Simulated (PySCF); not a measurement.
**C₆H₆F₃N: a tour of settings**

Which settings matter for C₆H₆F₃N (`Cn1ccc(C(F)(F)F)c1`)?

Programs: PySCF 2.14.0, with density-fitted response routines of our own. Each step states its level of theory. These are calculated values for one molecule in the gas phase, unless marked as measured. Atoms are numbered from 0 throughout.

### Step 1. The molecule as given

16 atoms, charge 0, multiplicity 1; geometry from: GFN2-xTB.

Bonds of the start (Å): C0–N1 1.44, N1–C2 1.36, C2–C3 1.37, C3–C4 1.41, C4–C5 1.48, C5–F6 1.35, C5–F7 1.35, C5–F8 1.35, C4–C9 1.38, C9–N1 1.35, C0–H10 1.09, C0–H11 1.09, C0–H12 1.09, C2–H13 1.07, C3–H14 1.07, C9–H15 1.07.

### Step 2. TDDFT and polarisability: mPW1PW91/def2-SVPD

The job: settings as JSON, then the geometry in Å.

```
{"job": {"kind": "uv", "xc": "mPW1PW91", "basis": "def2-SVPD", "nstates": 3, "ntriplets": 2, "tda": false, "scf": {"guess": "sap"}}, "charge": 0, "multiplicity": 1}
C     -2.473478    -0.511797     0.052318
N     -1.125045    -0.020945    -0.013035
C     -0.762326     1.286897    -0.060600
C      0.602234     1.371790    -0.063604
C      1.081824     0.044434    -0.009679
C      2.502430    -0.372088    -0.003289
F      2.658119    -1.672391     0.303577
F      3.245386     0.318372     0.882302
F      3.109836    -0.199596    -1.197921
C     -0.014035    -0.787626     0.021076
H     -2.765264    -0.708007     1.087755
H     -2.562146    -1.438082    -0.515043
H     -3.152543     0.229144    -0.366916
H     -1.496774     2.066614    -0.093970
H      1.199314     2.259905    -0.097077
H     -0.055132    -1.857681     0.062695
```

With the program's defaults for keys left out, this is: TDDFT mPW1PW91/def2-SVPD, vertical, gas phase, core orbitals frozen in the response.

Launch:

```console
$ OMP_NUM_THREADS=1 python probes_run.py task.json out
```

This one command runs all jobs of the session in turn.

What it wrote:

```text
final grid: 145288 points
cycle   1  E = -442.7646638673  dE =  1.326e+02  |g| = 1.279e+01  |ddm| = 4.202e+02
cycle   2  E = -282.1494072393  dE =  1.606e+02  |g| = 2.303e+01  |ddm| = 5.070e+02
cycle   3  E = -402.5603952513  dE = -1.204e+02  |g| = 1.448e+01  |ddm| = 2.746e+02
cycle   4  E = -577.6837936178  dE = -1.751e+02  |g| = 6.359e+00  |ddm| = 1.323e+02
cycle   5  E = -578.2903136450  dE = -6.065e-01  |g| = 5.728e+00  |ddm| = 1.806e+01
cycle   6  E = -581.7265235970  dE = -3.436e+00  |g| = 3.490e+00  |ddm| = 3.051e+01
cycle   7  E = -585.7350911475  dE = -4.009e+00  |g| = 9.832e-01  |ddm| = 2.988e+01
cycle   8  E = -585.6323499724  dE =  1.027e-01  |g| = 1.189e+00  |ddm| = 3.898e+00
cycle   9  E = -585.9765049450  dE = -3.442e-01  |g| = 2.673e-01  |ddm| = 2.353e+00
cycle  10  E = -585.9895107582  dE = -1.301e-02  |g| = 1.538e-01  |ddm| = 7.105e-01
cycle  11  E = -585.9953462601  dE = -5.836e-03  |g| = 5.058e-02  |ddm| = 3.289e-01
cycle  12  E = -585.9958596952  dE = -5.134e-04  |g| = 1.276e-02  |ddm| = 9.274e-02
cycle  13  E = -585.9958940963  dE = -3.440e-05  |g| = 3.298e-03  |ddm| = 2.237e-02
cycle  14  E = -585.9958963131  dE = -2.217e-06  |g| = 1.398e-03  |ddm| = 1.046e-02
cycle  15  E = -585.9958967021  dE = -3.891e-07  |g| = 4.235e-04  |ddm| = 2.561e-03
cycle  16  E = -585.9958967322  dE = -3.009e-08  |g| = 2.097e-04  |ddm| = 1.265e-03
cycle  17  E = -585.9958967417  dE = -9.485e-09  |g| = 3.887e-05  |ddm| = 3.859e-04
cycle  18  E = -585.9958967420  dE = -2.781e-10  |g| = 1.563e-05  |ddm| = 8.992e-05
converged SCF energy = -585.9958967420

Static polarisability (au): isotropic 77.832, principal 55.605 79.670 98.221

Singlet excitations
state   eV       nm        f      main configurations
  1   6.1297    202.3   0.00089   H->L+1 0.96
  2   6.2592    198.1   0.06240   H->L 0.72, H-1->L 0.12, H->L+2 0.09
  3   6.5161    190.3   0.04076   H-1->L 0.42, H->L+2 0.36, H->L 0.20

Triplet excitations (Tamm-Dancoff, eV): 4.4083 5.2279
```

Wall time 1.8 min (1 thread of Arm Neoverse N1, shared host); peak memory 0.98 GiB.

The orbitals next to the gap, with their largest atomic shares:

| orbital | eV | atoms |
| --- | --- | --- |
| HOMO−3 | -11.21 | C3 14 %, C4 14 %, C9 12 % |
| HOMO−2 | -10.85 | C4 18 %, F6 17 %, F8 12 % |
| HOMO−1 | -7.51 | N1 26 %, C4 26 %, C3 21 % |
| HOMO | -6.81 | C2 28 %, C9 26 %, C3 17 % |
| LUMO | 0.22 | C9 24 %, N1 18 %, C4 14 % |
| LUMO+1 | 0.36 | C0 34 %, H12 11 %, H10 10 % |
| LUMO+2 | 0.99 | C3 27 %, C2 19 %, C4 14 % |

With each of the 3 states as a Gaussian band of 0.4 eV half-width at 1/e, the curve within the window shown has maxima at 195 nm (ε 3,800) L/(mol cm). Beyond the last state computed it falls off for lack of states. The curve at chosen wavelengths:

(nm, ε (L/mol/cm)): (182, 1306), (184, 1792), (185, 2051), (187, 2572), (189, 3055), (190, 3265), (192, 3597), (194, 3782), (195, 3814), (197, 3757), (199, 3552), (200, 3403), (202, 3036), (204, 2610), (206, 2167), (207, 1949), (209, 1539), (211, 1178), (212, 1018), (214, 745), (216, 530), (217, 443), (219, 303), (221, 202), (222, 164), (224, 106)

Further results of this job:

| property | computed |
| --- | --- |
| dipole moment (D) | 5.28 |
| polarisability (Å³) | 11.53 |
| HOMO–LUMO gap (eV) | 7.03 |
| −ε(HOMO) (eV) | 6.81 |

### Step 3. Spin-spin couplings: X3LYP/pcseg-1

The job, as its differences from that of step 2:

```diff
@@ -1,2 +1,2 @@
-{"job": {"kind": "uv", "xc": "mPW1PW91", "basis": "def2-SVPD", "nstates": 3, "ntriplets": 2, "tda": false, "scf": {"guess": "sap"}}, "charge": 0, "multiplicity": 1}
+{"job": {"kind": "j", "xc": "X3LYP", "basis": "pcseg-1", "scf": {"max_cycle": 83}}, "charge": 2, "multiplicity": 1}
 C     -2.473478    -0.511797     0.052318
```

Method: X3LYP/pcseg-1 indirect spin-spin coupling, non-relativistic, gas phase.

What it wrote:

```text
final grid: 145288 points
cycle   1  E = -585.0466660615  dE =  2.927e+00  |g| = 1.029e+00  |ddm| = 4.291e+00
cycle   2  E = -583.1789775170  dE =  1.868e+00  |g| = 2.826e+00  |ddm| = 3.441e+00
cycle   3  E = -585.1945132398  dE = -2.016e+00  |g| = 6.197e-01  |ddm| = 2.821e+00
cycle   4  E = -585.2682007096  dE = -7.369e-02  |g| = 2.732e-01  |ddm| = 7.274e-01
cycle   5  E = -585.2715023542  dE = -3.302e-03  |g| = 2.175e-01  |ddm| = 4.074e-01
cycle   6  E = -585.2848777960  dE = -1.338e-02  |g| = 8.142e-02  |ddm| = 3.794e-01
cycle   7  E = -585.2863326138  dE = -1.455e-03  |g| = 3.785e-02  |ddm| = 9.903e-02
cycle   8  E = -585.2866765099  dE = -3.439e-04  |g| = 3.216e-02  |ddm| = 7.405e-02
cycle   9  E = -585.2868444811  dE = -1.680e-04  |g| = 2.875e-02  |ddm| = 2.903e-02
cycle  10  E = -585.2874370574  dE = -5.926e-04  |g| = 2.604e-02  |ddm| = 1.391e-01
cycle  11  E = -585.2873225607  dE =  1.145e-04  |g| = 2.777e-02  |ddm| = 2.372e-02
cycle  12  E = -585.2879083165  dE = -5.858e-04  |g| = 2.461e-02  |ddm| = 1.581e-01
cycle  13  E = -585.2876230350  dE =  2.853e-04  |g| = 2.642e-02  |ddm| = 8.497e-02
cycle  14  E = -585.2882538581  dE = -6.308e-04  |g| = 2.144e-02  |ddm| = 3.588e-01
cycle  15  E = -585.2883881935  dE = -1.343e-04  |g| = 6.237e-03  |ddm| = 6.041e-02
cycle  16  E = -585.2883930081  dE = -4.815e-06  |g| = 3.642e-03  |ddm| = 4.479e-03
cycle  17  E = -585.2883946173  dE = -1.609e-06  |g| = 1.679e-03  |ddm| = 1.290e-02
cycle  18  E = -585.2883961639  dE = -1.547e-06  |g| = 8.608e-04  |ddm| = 9.725e-03
cycle  19  E = -585.2883960636  dE =  1.003e-07  |g| = 7.512e-04  |ddm| = 5.360e-03
cycle  20  E = -585.2883963047  dE = -2.410e-07  |g| = 2.244e-04  |ddm| = 5.671e-03
cycle  21  E = -585.2883963368  dE = -3.217e-08  |g| = 6.886e-05  |ddm| = 1.692e-03
cycle  22  E = -585.2883963378  dE = -9.313e-10  |g| = 2.596e-05  |ddm| = 2.219e-04
converged SCF energy = -585.2883963378

Indirect spin-spin couplings (Hz)
  i      j    bonds     total        FC       PSO       DSO        SD
  0 C    6 F    5     -0.412    -0.194    -0.373    -0.128     0.282
  0 C    7 F    5     -2.657    -0.939    -0.579    -0.197    -0.942
  0 C    8 F    5     -4.123    -1.793    -0.544    -0.180    -1.605
  0 C   10 H    1    159.373   158.576     0.136     0.661         -
  0 C   11 H    1    158.569   157.842     0.072     0.656         -
  0 C   12 H    1    155.920   155.179     0.083     0.657         -
  0 C   13 H    3      1.075     0.882     0.240    -0.047         -
  0 C   15 H    3      1.509     1.784    -0.259    -0.016         -
  1 N    6 F    4     -0.343    -0.256     0.602     0.062    -0.752
  1 N    7 F    4      0.761    -2.666     1.264     0.082     2.081
  1 N    8 F    4      1.099    -4.103     1.385     0.071     3.746
  1 N   10 H    2      0.568     0.602    -0.051     0.017         -
  1 N   11 H    2      0.415     0.296     0.104     0.015         -
  1 N   12 H    2      0.159     0.098     0.048     0.013         -
  1 N   13 H    2     -5.652    -5.830     0.075     0.103         -
  1 N   14 H    3     -4.409    -4.455    -0.163     0.209         -
  1 N   15 H    2     -2.079    -3.174     0.996     0.099         -
  2 C    6 F    4    -13.120     2.067   -13.203    -0.260    -1.724
  2 C    7 F    4     -1.014     3.565    -2.246    -0.177    -2.156
  2 C    8 F    4     -3.155     6.301    -4.884    -0.180    -4.391
  2 C   10 H    3    -14.961   -14.681    -0.030    -0.250         -
  2 C   11 H    3      0.352     0.635     0.194    -0.477         -
  2 C   12 H    3      1.668     1.742    -0.167     0.093         -
  2 C   13 H    1    199.134   200.761    -2.418     0.791         -
  2 C   14 H    2      6.717     7.538    -0.425    -0.395         -
  2 C   15 H    3      2.220     2.608     0.234    -0.622         -
  3 C    6 F    3     11.876     1.279     8.890    -0.285     1.992
  3 C    7 F    3     -3.281    -3.132    -1.099     0.128     0.822
  3 C    8 F    3     -2.698    -4.890     0.304     0.038     1.850
  3 C   10 H    4     -7.020    -6.887     0.169    -0.302         -
  3 C   11 H    4     -2.044    -1.863     0.180    -0.361         -
  3 C   12 H    4     -1.425    -1.223     0.083    -0.286         -
  3 C   13 H    2      5.205     6.057    -0.412    -0.440         -
  3 C   14 H    1    201.850   201.796    -0.867     0.922         -
  3 C   15 H    3      1.541     1.937     0.150    -0.546         -
  4 C    6 F    2     75.130    33.743    29.584     0.189    11.614
  4 C    7 F    2     59.591    41.083    15.047     0.203     3.258
  4 C    8 F    2     59.155    45.959    14.865     0.207    -1.876
  4 C   10 H    4     16.523    16.642     0.107    -0.226         -
  4 C   11 H    4      5.403     5.454     0.170    -0.221         -
  4 C   12 H    4      3.291     3.395     0.205    -0.310         -
  4 C   13 H    3      6.150     6.709    -0.070    -0.489         -
  4 C   14 H    2      0.980     2.868    -1.692    -0.196         -
  4 C   15 H    2     10.092    10.090     0.237    -0.234         -
  5 C    6 F    1   -284.254  -253.400   -39.324     1.493     6.977
  5 C    7 F    1   -294.016  -259.887   -42.280     1.486     6.665
  5 C    8 F    1   -293.543  -261.048   -41.187     1.478     7.214
  5 C   10 H    5     -4.424    -4.400     0.085    -0.109         -
  5 C   11 H    5     -1.473    -1.463     0.073    -0.083         -
  5 C   12 H    5     -0.394    -0.352     0.130    -0.172         -
  5 C   13 H    4      0.254     0.334     0.163    -0.243         -
  5 C   14 H    3      1.459     1.348    -0.097     0.208         -
  5 C   15 H    3     -0.362    -0.454    -0.071     0.163         -
  6 F    7 F    2    -72.727   129.481  -222.339    -0.144    20.276
  6 F    8 F    2    201.390   134.539   -33.546    -0.130   100.526
  6 F    9 C    3     -0.540    -0.554     0.659     0.235    -0.881
  6 F   10 H    6      3.293     2.855     0.298    -0.347     0.488
  6 F   11 H    6      0.547     0.753     0.130    -0.202    -0.135
  6 F   12 H    6      0.373     0.686     0.567    -0.758    -0.123
  6 F   13 H    5     -0.645     0.339    -0.359    -1.167     0.542
  6 F   14 H    4      1.816    -0.222     3.175    -1.344     0.208
  6 F   15 H    4      2.673     0.977     0.080     1.216     0.400
  7 F    8 F    2    585.104   137.949   200.529    -0.132   246.757
  7 F    9 C    3     -8.798    -3.527    -6.662    -0.195     1.584
  7 F   10 H    6     12.910    12.563     0.625    -0.516     0.238
  7 F   11 H    6      2.392     3.412     0.507    -0.747    -0.781
  7 F   12 H    6      3.720     3.392     0.808    -0.771     0.290
  7 F   13 H    5     -1.602    -1.684     0.690    -0.858     0.250
  7 F   14 H    4      2.628     1.063     0.628     0.733     0.205
  7 F   15 H    4      2.797     1.586     0.625    -1.059     1.645
  8 F    9 C    3     -6.270    -7.588    -4.520    -0.097     5.935
  8 F   10 H    6     19.836    21.751     0.747    -0.768    -1.894
  8 F   11 H    6      7.115     8.398     0.658    -0.442    -1.499
  8 F   12 H    6      2.649     1.589     0.787    -0.649     0.921
  8 F   13 H    5     -2.532    -2.761     0.747    -0.898     0.380
  8 F   14 H    4      3.439     1.100     1.522     0.184     0.633
  8 F   15 H    4      5.321     2.560     0.843    -0.634     2.551
  9 C   10 H    3      8.858     9.161    -0.152    -0.151         -
  9 C   11 H    3      5.206     5.809    -0.679     0.076         -
  9 C   12 H    3      8.796     9.056     0.239    -0.500         -
  9 C   13 H    3      0.776     1.226     0.177    -0.628         -
  9 C   14 H    3      1.504     1.789     0.249    -0.533         -
  9 C   15 H    1    203.853   204.957    -2.065     0.961         -
 10 H   11 H    2    -21.624   -21.024     2.005    -2.605         -
 10 H   12 H    2    -18.949   -18.334     2.003    -2.618         -
 10 H   13 H    4      6.539     6.716     0.513    -0.691         -
 10 H   14 H    5      2.614     3.027     0.836    -1.249         -
 10 H   15 H    4     -4.819    -4.795     0.175    -0.199         -
 11 H   12 H    2     -9.409    -8.740     1.966    -2.635         -
 11 H   13 H    4      1.759     2.223     1.162    -1.626         -
 11 H   14 H    5      1.008     1.480     0.971    -1.443         -
 11 H   15 H    4     -1.254    -1.652    -0.789     1.186         -
 12 H   13 H    4      1.406     0.849    -0.831     1.389         -
 12 H   15 H    4     -1.324    -0.820     1.193    -1.698         -
 13 H   14 H    3      2.554     2.770     0.782    -0.999         -
 13 H   15 H    4      1.351     2.179     1.457    -2.285         -
 14 H   15 H    4      1.017     1.809     1.382    -2.174         -
```

It took 92 s on 1 thread of Arm Neoverse N1, shared host; peak memory 0.92 GiB.

The run ended normally, but its values are not to be used for the molecule: the charge was changed to 2, at the geometry of the original; the reference is near a triplet instability, so Fermi-contact and spin-dipole terms are unreliable.

### Step 4. Ultraviolet spectrum: LC-wPBE/ANO-RCC-VDZP

The job, as its differences from that of step 3:

```diff
@@ -1,2 +1,2 @@
-{"job": {"kind": "j", "xc": "X3LYP", "basis": "pcseg-1", "scf": {"max_cycle": 83}}, "charge": 2, "multiplicity": 1}
+{"job": {"kind": "uv", "xc": "LC-wPBE", "basis": "ANO-RCC-VDZP", "nstates": 6, "ntriplets": 5, "tda": true}, "charge": 0, "multiplicity": 1}
 C     -2.473478    -0.511797     0.052318
```

Level: TDA LC-wPBE/ANO-RCC-VDZP, vertical, gas phase, core orbitals frozen in the response.

What it wrote:

```text
coarse grid: 14560 points
cycle   1  E = -586.1663946023  dE =  2.551e+00  |g| = 9.771e-01  |ddm| = 5.740e+00
cycle   2  E = -586.1885517229  dE = -2.216e-02  |g| = 1.029e+00  |ddm| = 1.315e+00
cycle   3  E = -586.3589052191  dE = -1.704e-01  |g| = 6.207e-02  |ddm| = 6.113e-01
cycle   4  E = -586.3596874754  dE = -7.823e-04  |g| = 3.158e-02  |ddm| = 9.095e-02
cycle   5  E = -586.3599038383  dE = -2.164e-04  |g| = 8.569e-03  |ddm| = 3.393e-02
cycle   6  E = -586.3599197119  dE = -1.587e-05  |g| = 2.684e-03  |ddm| = 9.893e-03
cycle   7  E = -586.3599217252  dE = -2.013e-06  |g| = 9.171e-04  |ddm| = 3.734e-03
final grid: 145288 points
cycle   8  E = -586.3628974397  dE = -8.713e-05  |g| = 1.077e-02  |ddm| = 4.235e-02
cycle   9  E = -586.3628998626  dE = -2.423e-06  |g| = 1.119e-02  |ddm| = 1.412e-02
cycle  10  E = -586.3629204780  dE = -2.062e-05  |g| = 5.735e-04  |ddm| = 6.654e-03
cycle  11  E = -586.3629205734  dE = -9.545e-08  |g| = 3.098e-04  |ddm| = 7.544e-04
cycle  12  E = -586.3629205975  dE = -2.414e-08  |g| = 5.012e-05  |ddm| = 3.128e-04
cycle  13  E = -586.3629205971  dE =  4.281e-10  |g| = 3.103e-05  |ddm| = 1.045e-04
converged SCF energy = -586.3629205971

Static polarisability (au): isotropic 67.527, principal 44.882 70.291 87.406

Singlet excitations
state   eV       nm        f      main configurations
  1   6.9305    178.9   0.07298   H->L+1 0.66, H-1->L+1 0.09
  2   6.9749    177.8   0.00671   H->L 0.78
  3   7.1609    173.1   0.06010   H-1->L+1 0.47, H->L+4 0.26, H->L+1 0.14
  4   7.6737    161.6   0.03589   H-1->L 0.63, H->L+2 0.24
  5   7.8473    158.0   0.00365   H->L+2 0.60, H-1->L 0.30
  6   8.2383    150.5   0.01942   H->L+3 0.83

Triplet excitations (Tamm-Dancoff, eV): 4.4104 5.3589 5.8227 6.6427 6.8847
```

It took 3 min on 1 thread of Arm Neoverse N1, shared host; peak memory 0.94 GiB.

This run: HOMO -9.27 eV, LUMO 1.73 eV; lowest singlet 6.93 eV.

[end of part 1 of 2]
